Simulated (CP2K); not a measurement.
# C3H7B (SMILES BC(=C)C) at PM3

Aim: the energy difference between two shapes of C3H7B at PM3, from 2 runs. 

Program for the calculation: CP2K 2026.2.

3 further runs of the same task are left out: 1 that didn't finish, 2 set aside as unsound or not needed.

### Step 1. The molecule

C3H7B has 11 atoms, charge 0, and is taken as a singlet. As SMILES, `BC(=C)C`. The shape is that of a GFN2-xTB optimisation.

Bond lengths: B1–C2 1.549 Å, C2–C3 1.338 Å, C2–C4 1.505 Å, B1–H5 1.170 Å, B1–H6 1.169 Å, C3–H7 1.081 Å, C3–H8 1.077 Å, C4–H9 1.089 Å, C4–H10 1.089 Å, C4–H11 1.089 Å. Some angles: B1–C2–C3 121.3°, B1–C2–C4 119.4°, C3–C2–C4 119.3°, C2–B1–H5 120.4°, C2–B1–H6 119.8°, C2–C3–H7 122.5°, C2–C3–H8 121.6°, C2–C4–H9 110.0°, C2–C4–H10 109.9°, C2–C4–H11 111.8°.

### Step 2. A single-point energy at PM3

molecule.xyz

```xyz
11

B     -0.583920     1.395980     0.482510
C      0.003460    -0.002950     0.170570
C      0.357810    -0.841760     1.151430
C      0.175650    -0.429210    -1.263020
H     -0.906310     2.110360    -0.385840
H     -0.705620     1.740720     1.592880
H      0.765330    -1.824300     0.957460
H      0.250590    -0.573750     2.189260
H     -0.785300    -0.408910    -1.774880
H      0.835750     0.265590    -1.780420
H      0.592550    -1.431770    -1.339950
```

run.inp

```
&FORCE_EVAL
  METHOD QUICKSTEP
  &DFT
    CHARGE 0
    MULTIPLICITY 1
    ! Quickstep
    &QS
      METHOD PM3
      EPS_DEFAULT 1.0E-10
      &SE
        &COULOMB
          CUTOFF [angstrom] 50
          RC_RANGE [angstrom] 0
        &END COULOMB
        &EXCHANGE
          CUTOFF [angstrom] 50
          RC_RANGE [angstrom] 0
        &END EXCHANGE
      &END SE
    &END QS
    ! isolated system
    &POISSON
      PERIODIC NONE
      POISSON_SOLVER ANALYTIC
    &END POISSON
    &SCF
      SCF_GUESS ATOMIC
      EPS_SCF 1.0E-07
      MAX_SCF 80
      ADDED_MOS 4
      &DIAGONALIZATION
        ALGORITHM STANDARD
      &END DIAGONALIZATION
      &MIXING
        METHOD DIRECT_P_MIXING
        ALPHA 0.4
      &END MIXING
    &END SCF
    ! extra output
    &PRINT
      &MOMENTS
        PERIODIC F
        REFERENCE COM
        MAX_MOMENT 1
      &END MOMENTS
      &MO ON
        ENERGIES T
        OCCUPATION_NUMBERS T
        NDIGITS 6
        &EACH
          QS_SCF 0
        &END EACH
        ADD_LAST NUMERIC
      &END MO
      &HIRSHFELD OFF
      &END HIRSHFELD
    &END PRINT
  &END DFT
  &SUBSYS
    ! vacuum box
    &CELL
      ABC [angstrom] 13.7 15.9 16
      PERIODIC NONE
    &END CELL
    &TOPOLOGY
      COORD_FILE_NAME molecule.xyz
      COORD_FILE_FORMAT XYZ
      &CENTER_COORDINATES
      &END CENTER_COORDINATES
    &END TOPOLOGY
  &END SUBSYS
&END FORCE_EVAL

&GLOBAL
  PROJECT_NAME run
  RUN_TYPE ENERGY
  PRINT_LEVEL MEDIUM
&END GLOBAL
```

The run is started by

```sh
$ OMP_NUM_THREADS=1 cp2k.psmp -i run.inp -o run.out
```

Standard output:

```text
CP2K| version string:                                       CP2K version 2026.2
[...]
 GLOBAL| Method name                                                        CP2K
[...]
 GLOBAL| Run type                                                         ENERGY
[...]
                             - Atoms:                                         11
[...]
                             - Spherical basis functions:                     23
[...]
 Number of electrons:                                                         22
[...]
     1 P_Mix/Diag. 0.40E+00    0.0     0.78493210       -12.6438972478 -1.26E+01
[...]
    22 DIIS/Diag.  0.72E-07    0.0     0.00000008       -19.1225625078 -2.13E-14
  *** SCF run converged in    22 steps ***
  Core-core repulsion energy [eV]:                           1279.01320544488681
  Core Hamiltonian energy [eV]:                              -757.18611971609801
  Two-electron integral energy [eV]:                        -2084.35694890120112
  Electronic energy [eV]:                                   -1799.36459416669845
  Total energy [eV]:                                         -520.35138872181176
  Atomic reference energy [eV]:                               521.24430769857918
  Heat of formation [kcal/mol]:                                20.59120240519231
[...]
 SE_DIPOLE| Moment [Debye]         -0.09713340       0.24577433       0.01503244
 SE_DIPOLE| Derivative [a.u.]       0.00000000       0.00000000       0.00000000
 ENERGY| Total FORCE_EVAL ( QS ) energy [hartree]            -19.122562507839476
[...]
```

It took 0.28 s on 1 thread of Arm Neoverse V1, shared host.

### Step 3. The distorted shape

molecule.xyz

```xyz
11

B     -0.538496     1.385610     0.488696
C     -0.026965     0.002304     0.214600
C      0.315548    -0.781529     1.225852
C      0.198312    -0.548248    -1.270687
H     -0.935455     2.065389    -0.364277
H     -0.692907     1.698994     1.549170
H      0.682676    -1.769374     1.060619
H      0.332775    -0.644083     2.184448
H     -0.719201    -0.281673    -1.848585
H      0.864316     0.233974    -1.895889
H      0.443430    -1.410891    -1.444397
```

Changes to run.inp since step 2:

```diff
@@ -1 +1,6 @@
+&GLOBAL
+  PROJECT_NAME run
+  RUN_TYPE ENERGY
+  PRINT_LEVEL MEDIUM
+&END GLOBAL
 &FORCE_EVAL
@@ -3,5 +8,2 @@
   &DFT
-    CHARGE 0
-    MULTIPLICITY 1
-    ! Quickstep
     &QS
@@ -20,3 +22,2 @@
     &END QS
-    ! isolated system
     &POISSON
@@ -38,3 +39,2 @@
     &END SCF
-    ! extra output
     &PRINT
@@ -59,5 +59,4 @@
   &SUBSYS
-    ! vacuum box
     &CELL
-      ABC [angstrom] 13.7 15.9 16
+      ABC 13.8 15.8 16.1
       PERIODIC NONE
@@ -72,7 +71 @@
 &END FORCE_EVAL
-
-&GLOBAL
-  PROJECT_NAME run
-  RUN_TYPE ENERGY
-  PRINT_LEVEL MEDIUM
-&END GLOBAL
```

The run is started by

```sh
$ OMP_NUM_THREADS=1 cp2k.psmp run.inp > run.out
```

Standard output:

```text
CP2K| version string:                                       CP2K version 2026.2
[...]
 GLOBAL| Method name                                                        CP2K
[...]
 GLOBAL| Run type                                                         ENERGY
[...]
                             - Atoms:                                         11
[...]
                             - Spherical basis functions:                     23
[...]
 Number of electrons:                                                         22
[...]
     1 P_Mix/Diag. 0.40E+00    0.0     0.77409405       -12.5434109298 -1.25E+01
[...]
    22 DIIS/Diag.  0.78E-07    0.0     0.00000007       -19.0575366197 -3.91E-14
  *** SCF run converged in    22 steps ***
  Core-core repulsion energy [eV]:                           1279.39066212901844
  Core Hamiltonian energy [eV]:                              -756.60331669684842
  Two-electron integral energy [eV]:                        -2082.73857950351749
  Electronic energy [eV]:                                   -1797.97260644860717
  Total energy [eV]:                                         -518.58194431958884
  Atomic reference energy [eV]:                               521.24430769857918
  Heat of formation [kcal/mol]:                                61.39556291146251
[...]
 SE_DIPOLE| Moment [Debye]         -0.31517722       0.21916744       0.00535930
 SE_DIPOLE| Derivative [a.u.]       0.00000000       0.00000000       0.00000000
 ENERGY| Total FORCE_EVAL ( QS ) energy [hartree]            -19.057536619720352
[...]
```

It took 0.28 s on 1 thread of Arm Neoverse V1, shared host.

### Step 4. What came out

Level: PM3.

| quantity | value |
| --- | --- |
| first shape: total energy | -19.12256 Eh |
| first shape: dipole moment | 0.26 D |
| first shape: HOMO energy | -10.12 eV |
| first shape: LUMO energy | 0.30 eV |
| first shape: HOMO–LUMO gap | 10.42 eV |
| first shape: heat of formation | 20.6 kcal/mol |
| distorted shape: total energy | -19.05754 Eh |
| distorted shape: dipole moment | 0.38 D |
| distorted shape: HOMO energy | -10.25 eV |
| distorted shape: LUMO energy | 0.23 eV |
| distorted shape: HOMO–LUMO gap | 10.48 eV |
| distorted shape: heat of formation | 61.4 kcal/mol |
| energy change with the atoms displaced | 1.769 eV |

What this shows: With the atoms displaced the energy rises by 1.77 eV (171 kJ/mol). The first shape isn't relaxed at this level, so the change isn't measured from a minimum.
